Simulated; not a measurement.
# One input on several machines: RPA on PBE0, C3H9Ga, SMILES C[Ga](C)C

All times were clocked for whole runs of the program, start-up included, one run at a time with no other job on the machine: an Arm Neoverse N1 node (56 of its 64 cores, memory capped at 64 GiB); a node with four NVIDIA GB300 Max-Q cards and 144 Grace (Neoverse V2) cores; a node with four NVIDIA GB200 cards and 144 Grace (Neoverse V2) cores; a node with eight NVIDIA H100 80GB cards and 96 AMD EPYC 7R13 cores; an Intel Xeon 6975P-C node (Granite Rapids, 96 cores, 192 hardware threads, 360 GiB). Times and memory are rounded to two significant figures, and ratios are formed from the unrounded values. A row is a single run, so small differences between rows aren't established. System services beside the runs took up to 4 cores (rounded up). Runs with a thread on every core shared the cores with them. Precision is the program's default, which can work at lower precision in parts of a run. Card memory is the largest of readings taken every 0.4 s, so short peaks can be missed, and it isn't given for runs under about 3 s. It shows what a run took, which needn't be the least that it can run in: the program holds more work at once where threads and free memory allow. The program fits or factors the two-electron integrals of a Gaussian basis by default. It has two schemes, and a run can build a set of factors by either or by both: the log gives each set's size, with a bound on the integrals' error for one scheme and none for the other.

Commands are shown without the flags for output files and display.

* atoms: 13
* electrons: 58
* basis: cc-pvqz
* basis functions: 503
* integral factors (in one run; the count can differ a little by machine): 2918 (error up to 1.2e-3 eV)

The input file:

```yaml
crystal:
  periodic: [false, false, false]
  atoms:
    - { symbol: C, position_ang: [-0.7500, 1.5100, 0.6700] }
    - { symbol: Ga, position_ang: [0.1200, -0.4300, 0.1600] }
    - { symbol: C, position_ang: [1.6900, -0.2500, 0.3500] }
    - { symbol: C, position_ang: [-1.0200, -1.2500, -0.5300] }
    - { symbol: H, position_ang: [-0.5800, 1.9500, -0.3400] }
    - { symbol: H, position_ang: [-0.2000, 2.1100, 1.4300] }
    - { symbol: H, position_ang: [-1.8300, 1.5100, 0.9000] }
    - { symbol: H, position_ang: [1.8800, 0.1700, -0.6600] }
    - { symbol: H, position_ang: [2.0600, -1.2900, 0.3900] }
    - { symbol: H, position_ang: [2.2200, 0.3600, 1.1100] }
    - { symbol: H, position_ang: [-0.8600, -0.8400, -1.5500] }
    - { symbol: H, position_ang: [-0.6400, -2.2900, -0.4900] }
    - { symbol: H, position_ang: [-2.1000, -1.2400, -0.3000] }
basis:
  gaussian: { orbitals: cc-pvqz }
hamiltonian: { xc: pbe0 }
correlation: { method: rpa }
```

| machine share | command | wall time | stage clocks | of them the mean-field stage | outside them | CPU time | SCF iterations | threads | host memory (GiB) | fullest card (GiB) | remarks |
| --- | --- | --- | --- | --- | --- | --- | --- | --- | --- | --- | --- |
| 1 × GB200 | dft run input.yaml --backend cuda --devices 1 | 4.2 s | 3.5 s | 3.4 s | 0.67 s | 3.2 min | 24 | 144 | 2.9 | 9.0 |  |
| 1 × GB300 | dft run input.yaml --backend cuda --devices 1 | 6.3 s | 5.6 s | 5.2 s | 0.74 s | 3.4 min | 24 | 144 | 2.9 | 9.2 |  |
| 2 × GB200 | dft run input.yaml --backend cuda --devices 2 | 4.8 s | 3.5 s | 3.3 s | 1.2 s | 3.2 min | 24 | 144 | 2.9 | 5.8 |  |
| 2 × GB300 | dft run input.yaml --backend cuda --devices 2 | 6.0 s | 4.7 s | 4.5 s | 1.3 s | 3.4 min | 24 | 144 | 3.0 | 5.5 |  |
| 4 × H100 | dft run input.yaml --backend cuda --devices 4 | 6.1 s | 3.6 s | 3.2 s | 2.5 s | 85 s | 24 | 96 | 3.7 | 5.9 |  |
| 56 threads, Neoverse N1 | taskset -c 8-63 dft run input.yaml --threads 56 --backend cpu --max-ram 64GiB | 7.8 s | 7.7 s | 5.7 s | 0.18 s | 5.1 min | 24 | 56 | 3.8 |  |  |
| 96 threads, Xeon 6975P-C | dft run input.yaml --backend cpu | 4.2 s | 4.1 s | 3.3 s | 0.12 s | 4.8 min | 24 | 96 | 4.0 |  | workers unbound |

The stage clocks are the program's own, summed: the mean-field stage and the correlated steps. The mean-field stage is one clock over all work up to the reference state: integrals, SCF, tests for a lower state where a run makes them, the wait for a card to open. The correlated steps include the solver's set-up. Outside lie the rest of start-up and exit.

SCF iterations count the mean-field evaluations that the program logged over all starts and steps, those after a first convergence included. Correlated methods freeze the cores.

«workers unbound»: the program didn't bind its workers to cores in this run.

The logs of these runs don't tell the arithmetic, which the program chooses by machine, so the machines needn't compute or store alike.

The runs on cards also kept host threads busy (see the CPU time), so differences between cards can come from their hosts too.

Among these rows the slowest by wall time (56 threads, Neoverse N1) takes 1.9 times as long as the fastest (96 threads, Xeon 6975P-C, with 1 × GB200 within 5 %). Up to 41 % of a wall time lies outside the stage clocks (4 × H100), so the wall times show the speed at the clocked work only in part. On the stage clocks alone the slowest (56 threads, Neoverse N1) takes 2.2 times as long as the fastest (2 × GB200, with 1 × GB200 within 5 %). In 7 of these rows the mean-field stage takes more than half of the clocked time, so the order isn't that of the correlated steps alone.

The gap on the stage clocks between 1 × GB300 and 1 × GB200 (5.6 s against 3.5 s) wasn't traced.

Q: How long does the same input take on 1 × H100 (dft run input.yaml --backend cuda --devices 1)?

A: 4.3 s, in 24 SCF iterations, about 3 % more than the time on 1 × GB200 (too small a difference for single runs to establish); peak host memory 3.1 GiB, 8.7 GiB on the fullest card. Of the wall time 3.1 s is on the stage clocks and 1.2 s outside. On the stage clocks alone it is 0.88 times that on 1 × GB200 (3.1 s against 3.5 s). The mean-field stage takes 2.8 s, the correlated steps 0.36 s (against 0.17 s). The mean-field stage holds the wait for the card to open, which has no clock of its own, so a stage this short says little about the card's speed.
